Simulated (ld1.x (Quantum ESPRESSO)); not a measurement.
**Pseudopotential generation for O: TM, LDA (PW92)**

Task: generate the file, and judge it by its errors in other configurations, its logarithmic derivatives, its ghosts and its cutoff.

Program: ld1.x (Quantum ESPRESSO) 7.5. Reference atom: LDA (PW92), scalar-relativistic, spherical and spin-unpolarised. All values are calculated.

### Step 1. Starting point

The settings as typed:

| Property | Result |
| --- | --- |
| element | oxygen (O, Z = 8) |
| type | norm-conserving Troullier–Martins (Kleinman–Bylander form) |
| frozen core | [He] |
| valence charge | 6 |
| reference configuration | 2s2 2p4 |
| partial waves | 2p (bound): rc 1.20 bohr; 3d channel at 0.45 Ry: rc 1.00 bohr; 2s (bound): rc 0.85 bohr |
| local potential | the s channel |
| core correction | not asked for |

The outer shells as boxes (Hund's rule for the drawing; the calculation is spin-unpolarised):

```
[He] core
2s [↑↓]
2p [↑↓][↑ ][↑ ]
```

An earlier all-electron run gives the scale for the radii.

All-electron outer shells of the reference configuration (LDA (PW92), scalar-relativistic, ld1.x):

| shell | level (eV) | outermost node (bohr) | outermost maximum (bohr) |
| --- | --- | --- | --- |
| 1s | -510.87 | – | 0.13 |
| 2s | -23.75 | 0.28 | 0.88 |
| 2p | -9.20 | – | 0.82 |

### Step 2. The generation run

The input, O.in:

```
 &input
   title='O', zed=8., rel=1, dft='PW', iswitch=3,
   config='[He] 2s2 2p4 3d-2',
   nld=3, rlderiv=1.30, eminld=-4.0, emaxld=5.0, deld=0.02
 /
 &inputp
   pseudotype=2, tm=.true., lloc=0,
   nlcc=.false.,
   file_pseudopw='O.UPF', file_wfcaegen='ae.wfc', file_wfcncgen='nc.wfc', file_beta='beta', file_chi='chi'
 /
3
2P  2  1   4.00   0.00  1.20  1.20  0.0
3D  3  2  -2.00   0.45  1.00  1.00  0.0
2S  1  0   2.00   0.00  0.85  0.85  0.0
 &test
   configts(1)='2s2 2p4'
 /
```

The run is started by

```console
$ ld1.x < O.in > O.out
```

What the program wrote to O.out (without the banner and most projector matrices):

```text
     Program LD1 v.7.5
     --------------------------- All-electron run ----------------------------

     O
     scalar relativistic calculation

     atomic number is  8.00
     dft =PW   lsd =0 sic =0 latt =0  beta=0.20 tr2=1.0E-14
     Exchange-correlation= PW
                           (   1   4   0   0   0   0   0)
     mesh =1095 r(mesh) =  99.04343 a.u. xmin = -7.00 dx = 0.01250
     1 Ry =  13.60569312 eV, c = 137.03599908

     n l     nl                  e(Ry)          e(Ha)          e(eV)
     1 0     1S 1( 2.00)       -37.5480       -18.7740      -510.8670
     2 0     2S 1( 2.00)        -1.7458        -0.8729       -23.7535
     2 1     2P 1( 4.00)        -0.6760        -0.3380        -9.1976

     final scf error:  1.3E-15 reached in  28 iterations

     Etot =    -149.052510 Ry,     -74.526255 Ha,   -2027.962713 eV

     Ekin =     148.546932 Ry,      74.273466 Ha,    2021.083973 eV
     Encl =    -354.760019 Ry,    -177.380009 Ha,   -4826.755947 eV
     Eh   =      72.705171 Ry,      36.352585 Ha,     989.204239 eV
     Exc  =     -15.544594 Ry,      -7.772297 Ha,    -211.494978 eV

     normalization and overlap integrals

     s(1S/1S) =  1.000000  <r> =   0.2007  <r2> =    0.0544  r(max) =   0.1298
     s(2S/2S) =  1.000000  <r> =   1.1472  <r2> =    1.6041  r(max) =   0.8786
     s(2P/2P) =  1.000000  <r> =   1.2642  <r2> =    2.1308  r(max) =   0.8151

     ------------------------ End of All-electron run ------------------------

     --------------------- Generating NC pseudopotential ---------------------

      Generating local pot.: lloc=0, matching radius rcloc =   0.8500

      Wfc   2P  rcut= 1.186  Using Troullier-Martins method

      Wfc   3D  rcut= 0.996  Using Troullier-Martins method

     ------------------- End of pseudopotential generation -------------------

     [... the all-electron block is printed once more ...]


     Computing logarithmic derivative in   1.30256
     Computing logarithmic derivative in   1.30256
     Computing the partial wave expansion
       no projector for channel:   0
     R is outside the sphere for l=    1 j= 0.00
     R is outside the sphere for l=    2 j= 0.00

     ---------------------- Testing the pseudopotential ----------------------

     O
     scalar relativistic calculation

     atomic number is  8.00   valence charge is  6.00
     dft =PW   lsd =0 sic =0 latt =0  beta=0.20 tr2=1.0E-14
     mesh =1095 r(mesh) =  99.04343 xmin = -7.00 dx = 0.01250

     n l     nl             e AE (Ry)        e PS (Ry)    De AE-PS (Ry)
     1 0     2S   1( 2.00)       -1.74585       -1.74589        0.00004
     2 1     2P   1( 4.00)       -0.67601       -0.67602        0.00001

     eps = 3.7E-16  iter =  9

     Etot =    -149.052510 Ry,     -74.526255 Ha,   -2027.962713 eV
     Etotps =   -31.426950 Ry,     -15.713475 Ha,    -427.585432 eV

     Ekin =      22.050047 Ry,      11.025023 Ha,     300.006168 eV
     Encl =     -64.945208 Ry,     -32.472604 Ha,    -883.624575 eV
     Ehrt =      27.189749 Ry,      13.594874 Ha,     369.935377 eV
     Ecxc =      -6.302981 Ry,      -3.151490 Ha,     -85.756425 eV
     Epseu=      -9.418556 Ry,      -4.709278 Ha,    -128.145978 eV

     ---------------------- End of pseudopotential test ----------------------
```

Run time: 1.3 s. Hardware: 1 thread of Neoverse-V2, shared host. This counts the later configuration tests of the new file too.

Partial waves on a coarse radial grid (AE all-electron, PS pseudo):

```tsv
r (bohr)	2p AE	2p PS
0.060	0.0434	0.0192
0.120	0.1390	0.0749
0.180	0.2533	0.1614
0.240	0.3684	0.2700
0.300	0.4747	0.3900
0.360	0.5678	0.5100
0.420	0.6460	0.6198
0.480	0.7093	0.7116
0.540	0.7587	0.7815
0.600	0.7952	0.8287
0.660	0.8205	0.8557
0.720	0.8361	0.8665
0.780	0.8433	0.8658
0.840	0.8437	0.8578
0.900	0.8384	0.8457
0.960	0.8284	0.8314
1.020	0.8148	0.8156
1.080	0.7982	0.7984
1.140	0.7795	0.7795
1.200	0.7590	0.7590
1.260	0.7373	0.7373
1.320	0.7148	0.7148
1.380	0.6917	0.6917
1.440	0.6683	0.6683
1.500	0.6449	0.6449
1.560	0.6216	0.6216
```

### Step 3. Testing the new file in other configurations

The input, O.test.in:

```
 &input
   title='O', zed=8., rel=1, dft='PW', iswitch=2,
   config='[He] 2s2 2p4 3d-2'
 /
 &test
   file_pseudo='O.UPF', nconf=10,
   configts(1)='2s2 2p4',
   configts(2)='2s2 2p3',
   configts(3)='2s2 2p2',
   configts(4)='2s2 2p1',
   configts(5)='2s2 2p3.5',
   configts(6)='2s2 2p4.3',
   configts(7)='2s2 2p0',
   configts(8)='2s1 2p5',
   configts(9)='2s2 2p4', lsdts(9)=1,
   configts(10)='2s2 2p3', lsdts(10)=1
 /
```

The run is started by

```console
$ ld1.x < O.test.in > O.test.out
```

O.test.out, the pseudopotential blocks:

```text
     ---------------------- Testing the pseudopotential ----------------------

     O
     scalar relativistic calculation

     atomic number is  8.00   valence charge is  6.00
     dft =PW   lsd =0 sic =0 latt =0  beta=0.20 tr2=1.0E-14
     mesh =1095 r(mesh) =  99.04343 xmin = -7.00 dx = 0.01250

     n l     nl             e AE (Ry)        e PS (Ry)    De AE-PS (Ry)
     1 0     2S   1( 2.00)       -1.74585       -1.74589        0.00004
     2 1     2P   1( 4.00)       -0.67601       -0.67602        0.00001

     eps = 2.9E-16  iter =  9

     Etot =    -149.052510 Ry,     -74.526255 Ha,   -2027.962713 eV
     Etotps =   -31.426950 Ry,     -15.713475 Ha,    -427.585434 eV

     Ekin =      22.050047 Ry,      11.025023 Ha,     300.006169 eV
     Encl =     -64.945208 Ry,     -32.472604 Ha,    -883.624576 eV
     Ehrt =      27.189749 Ry,      13.594874 Ha,     369.935378 eV
     Ecxc =      -6.302981 Ry,      -3.151490 Ha,     -85.756425 eV
     Epseu=      -9.418556 Ry,      -4.709278 Ha,    -128.145979 eV

     ---------------------- End of pseudopotential test ----------------------

     ---------------------- Testing the pseudopotential ----------------------

     O
     [...]
     n l     nl             e AE (Ry)        e PS (Ry)    De AE-PS (Ry)
     1 0     2S   1( 2.00)       -2.89585       -2.89652        0.00067
     2 1     2P   1( 3.00)       -1.80734       -1.80581       -0.00153

     eps = 6.0E-16  iter = 10

     Etot =    -147.833561 Ry,     -73.916780 Ha,   -2011.378058 eV
     Etotps =   -30.208407 Ry,     -15.104204 Ha,    -411.006316 eV
     dEtot_ae =       1.218950 Ry
     dEtot_ps =       1.218543 Ry,   Delta E=       0.000407 Ry

     [...]
     ---------------------- End of pseudopotential test ----------------------

     ---------------------- Testing the pseudopotential ----------------------

     O
     [...]
     n l     nl             e AE (Ry)        e PS (Ry)    De AE-PS (Ry)
     1 0     2S   1( 2.00)       -4.26460       -4.26291       -0.00168
     2 1     2P   1( 2.00)       -3.18663       -3.17666       -0.00997  !

     eps = 4.0E-15  iter =  9

     Etot =    -145.355710 Ry,     -72.677855 Ha,   -1977.665183 eV
     Etotps =   -27.735314 Ry,     -13.867657 Ha,    -377.358175 eV
     dEtot_ae =       3.696800 Ry
     dEtot_ps =       3.691635 Ry,   Delta E=       0.005165 Ry

     [...]
     ---------------------- End of pseudopotential test ----------------------

     ---------------------- Testing the pseudopotential ----------------------

     O
     [...]
     n l     nl             e AE (Ry)        e PS (Ry)    De AE-PS (Ry)
     1 0     2S   1( 2.00)       -5.81439       -5.80128       -0.01310  !
     2 1     2P   1( 1.00)       -4.78075       -4.74555       -0.03521  !

     eps = 6.4E-19  iter =  7

     Etot =    -141.388937 Ry,     -70.694469 Ha,   -1923.694490 eV
     Etotps =   -23.789045 Ry,     -11.894523 Ha,    -323.666452 eV
     dEtot_ae =       7.663573 Ry
     dEtot_ps =       7.637904 Ry,   Delta E=       0.025669 Ry

     [...]
     ---------------------- End of pseudopotential test ----------------------

     ---------------------- Testing the pseudopotential ----------------------

     O
     [...]
     n l     nl             e AE (Ry)        e PS (Ry)    De AE-PS (Ry)
     1 0     2S   1( 2.00)       -2.29006       -2.29053        0.00047
     2 1     2P   1( 3.50)       -1.20771       -1.20739       -0.00032

     eps = 7.5E-15  iter = 13

     Etot =    -148.584619 Ry,     -74.292310 Ha,   -2021.596731 eV
     Etotps =   -30.959086 Ry,     -15.479543 Ha,    -421.219826 eV
     dEtot_ae =       0.467891 Ry
     dEtot_ps =       0.467864 Ry,   Delta E=       0.000028 Ry

     [...]
     ---------------------- End of pseudopotential test ----------------------

     ---------------------- Testing the pseudopotential ----------------------

     O
     [...]
     n l     nl             e AE (Ry)        e PS (Ry)    De AE-PS (Ry)
     1 0     2S   1( 2.00)       -1.45412       -1.45391       -0.00021
     2 1     2P   1( 4.30)       -0.39409       -0.39410        0.00001

     eps = 9.7E-15  iter = 15

     Etot =    -149.212254 Ry,     -74.606127 Ha,   -2030.136134 eV
     Etotps =   -31.586711 Ry,     -15.793355 Ha,    -429.759094 eV
     dEtot_ae =      -0.159743 Ry
     dEtot_ps =      -0.159761 Ry,   Delta E=       0.000018 Ry

     [...]
     ---------------------- End of pseudopotential test ----------------------

     ---------------------- Testing the pseudopotential ----------------------

     O
     [...]
     n l     nl             e AE (Ry)        e PS (Ry)    De AE-PS (Ry)
     1 0     2S   1( 2.00)       -7.51614       -7.47089       -0.04525  !
     2 1     2P   1( 0.00)       -6.56122       -6.46624       -0.09498  !

     eps = 6.2E-15  iter =  6

     Etot =    -135.732168 Ry,     -67.866084 Ha,   -1846.730222 eV
     Etotps =   -18.193222 Ry,      -9.096611 Ha,    -247.531390 eV
     dEtot_ae =      13.320342 Ry
     dEtot_ps =      13.233728 Ry,   Delta E=       0.086614 Ry

     [...]
     ---------------------- End of pseudopotential test ----------------------

     ---------------------- Testing the pseudopotential ----------------------

     O
     [...]
     n l     nl             e AE (Ry)        e PS (Ry)    De AE-PS (Ry)
     1 0     2S   1( 1.00)       -1.77955       -1.77782       -0.00173
     2 1     2P   1( 5.00)       -0.70534       -0.70611        0.00077

     eps = 2.6E-15  iter = 16

     Etot =    -147.980489 Ry,     -73.990245 Ha,   -2013.377122 eV
     Etotps =   -30.356150 Ry,     -15.178075 Ha,    -413.016458 eV
     dEtot_ae =       1.072021 Ry
     dEtot_ps =       1.070800 Ry,   Delta E=       0.001221 Ry

     [...]
     ---------------------- End of pseudopotential test ----------------------

     ---------------------- Testing the pseudopotential ----------------------

     O
     [...]
     n l     nl             e AE (Ry)        e PS (Ry)    De AE-PS (Ry)
     1 0     2S   1( 1.00)       -1.83396       -1.84167        0.00771  !
     2 1     2P   1( 3.00)       -0.76115       -0.76848        0.00733  !
     1 0     2S   2( 1.00)       -1.60666       -1.59385       -0.01281  !
     2 1     2P   2( 1.00)       -0.54438       -0.53226       -0.01212  !

     eps = 5.0E-15  iter = 24

     Etot =    -149.160770 Ry,     -74.580385 Ha,   -2029.435664 eV
     Etotps =   -31.544968 Ry,     -15.772484 Ha,    -429.191154 eV
     dEtot_ae =      -0.108260 Ry
     dEtot_ps =      -0.118018 Ry,   Delta E=       0.009758 Ry

     [...]
     ---------------------- End of pseudopotential test ----------------------

     ---------------------- Testing the pseudopotential ----------------------

     O
     [...]
     n l     nl             e AE (Ry)        e PS (Ry)    De AE-PS (Ry)
     1 0     2S   1( 1.00)       -3.02861       -3.03868        0.01007  !
     2 1     2P   1( 3.00)       -1.94261       -1.95040        0.00778  !
     1 0     2S   2( 1.00)       -2.61864       -2.58950       -0.02915  !
     2 1     2P   2( 0.00)       -1.52891       -1.49571       -0.03320  !

     eps = 1.2E-15  iter = 11

     Etot =    -148.139850 Ry,     -74.069925 Ha,   -2015.545345 eV
     Etotps =   -30.544805 Ry,     -15.272403 Ha,    -415.583249 eV
     dEtot_ae =       0.912660 Ry
     dEtot_ps =       0.882144 Ry,   Delta E=       0.030515 Ry

     [...]
     ---------------------- End of pseudopotential test ----------------------
```

Energies count from the reference configuration 2s2 2p4; the error is all-electron less pseudo. Spin-polarised rows fill open shells by Hund's rule and count from the unpolarised reference. The frozen-core shift comes from a second all-electron run, not shown, with the core orbitals held at their reference shape; it is that run's ΔE less the relaxed one.

```tsv
valence configuration	charge	ΔE all-electron (eV)	error AE − PS (meV)	frozen-core shift (meV)
2s2 2p3	+1	16.585	+5.5	+0.1
2s2 2p2	+2	50.298	+70	+1.3
2s2 2p1	+3	104.268	+349	+7.3
2s2 2p3.5	+0.5	6.366	+0.4	0.0
2s2 2p4.3	-0.3	-2.173	+0.2	0.0
2s2 2p0	+4	181.232	+1178	+28
2s1 2p5	0	14.586	+17	+0.5
2s2 2p4 (spin-polarised)	0	-1.473	+133	+1.6
2s2 2p3 (spin-polarised)	+1	12.417	+415	+5.3
```

### Step 4. Scattering by logarithmic derivatives

Taken from the files of the generation run. The phase is arctan(r·u′/u) with u = r·R, unwrapped, with energies in Ry. A pole is an energy at which the radial function vanishes at the test radius. The pseudo phase is shifted by a multiple of π to meet the all-electron one at the reference energy. Levels narrower than the energy grid can be missing from the poles. The last column is the largest difference on the grid between −1 and +1 Ry.

```tsv
channel	radius (bohr)	reference (Ry)	poles AE	poles PS	window around the reference with phases within 0.05 rad (Ry)	largest difference near zero (rad)
s	1.30	-1.75	1.65	1.62	the whole range	0.001
p	1.30	-0.68	1.98	2.01	the whole range	0.002
d	1.30	0.45	none	none	the whole range	0.000
```

Phases (rad) along the scan:

```tsv
E (Ry)	p AE	p PS	s AE	s PS
-4.00	1.095	1.096	0.831	0.830
-3.52	1.041	1.042	0.660	0.659
-3.04	0.967	0.968	0.388	0.387
-2.56	0.858	0.859	-0.022	-0.022
-2.08	0.684	0.686	-0.495	-0.495
-1.60	0.390	0.391	-0.869	-0.869
-1.12	-0.088	-0.088	-1.111	-1.111
-0.64	-0.632	-0.632	-1.264	-1.265
-0.16	-1.017	-1.016	-1.368	-1.368
0.32	-1.244	-1.243	-1.442	-1.443
0.80	-1.383	-1.381	-1.498	-1.499
1.28	-1.477	-1.474	-1.542	-1.544
1.76	-1.545	-1.542	-1.579	-1.581
2.24	-1.598	-1.594	-1.610	-1.613
2.72	-1.643	-1.637	-1.638	-1.641
3.20	-1.681	-1.675	-1.664	-1.667
3.68	-1.717	-1.709	-1.688	-1.692
4.16	-1.751	-1.742	-1.711	-1.716
4.64	-1.786	-1.774	-1.734	-1.740
```

### Step 5. Cutoff and ghost test in a Bessel basis

A separate test, outside the generator: the pseudo-atom's Hamiltonian at the reference potential is diagonalised in spherical Bessel functions j_l(qr) that vanish at 20 bohr, with q² up to the cutoff.

All-electron valence levels (Ry): 2p -0.6760, 2s -1.7458. The lowest levels of each channel (Ry) by cutoff; the last column sums, over occupied levels, occupation times the distance from the level at 400 Ry. A positive value at high cutoff is not a bound level.

```tsv
cutoff (Ry)	p #1	d #1	s #1	f #1	Σ f·Δε (mRy)
8	-0.0640	0.0797	-1.5605	0.1208	2818.7
15	-0.2004	0.0797	-1.5725	0.1208	2249.1
30	-0.4384	0.0797	-1.6445	0.1208	1153.3
45	-0.5908	0.0797	-1.7109	0.1208	410.9
70	-0.6672	0.0797	-1.7409	0.1208	45.1
100	-0.6756	0.0797	-1.7422	0.1208	8.9
160	-0.6760	0.0797	-1.7451	0.1208	1.8
180	-0.6760	0.0797	-1.7456	0.1208	0.7
230	-0.6760	0.0797	-1.7458	0.1208	0.3
400	-0.6760	0.0797	-1.7459	0.1208	0.0
```

The sum stays within 10 mRy from 100 Ry and within 1 mRy from 180 Ry. The sum leaves out empty levels, which can need more. Ghost test: no level below the all-electron spectrum of its channel (p, d, s, f tested).

### Step 6. Summary of results

```
                                                quantity                   value
               cutoffs for 10 and 1 mRy, occupied levels       100 Ry and 180 Ry
                                            bound ghosts              none found
         largest test error (AE − PS), unpolarised tests  +1178 meV, for 2s2 2p0
largest phase difference near zero energy, channels read               0.002 rad
```

**Reading.** By total energies transferability is poor: the largest error is 1178 meV on 181.2 eV, for 2s2 2p0. Freezing the core alone would shift it much less, so the error comes from the pseudisation. It counts as hard, with 100 Ry needed at the looser tolerance. The slowest occupied level is 2s: taken alone it needs 160 Ry to come within 1 mRy, against 90 Ry for 2p. It is free of bound ghosts as far as tested. Near zero energy the phases of the channels with partial waves agree within 0.002 rad. These are tests on the free atom; a crystal test is still owed.
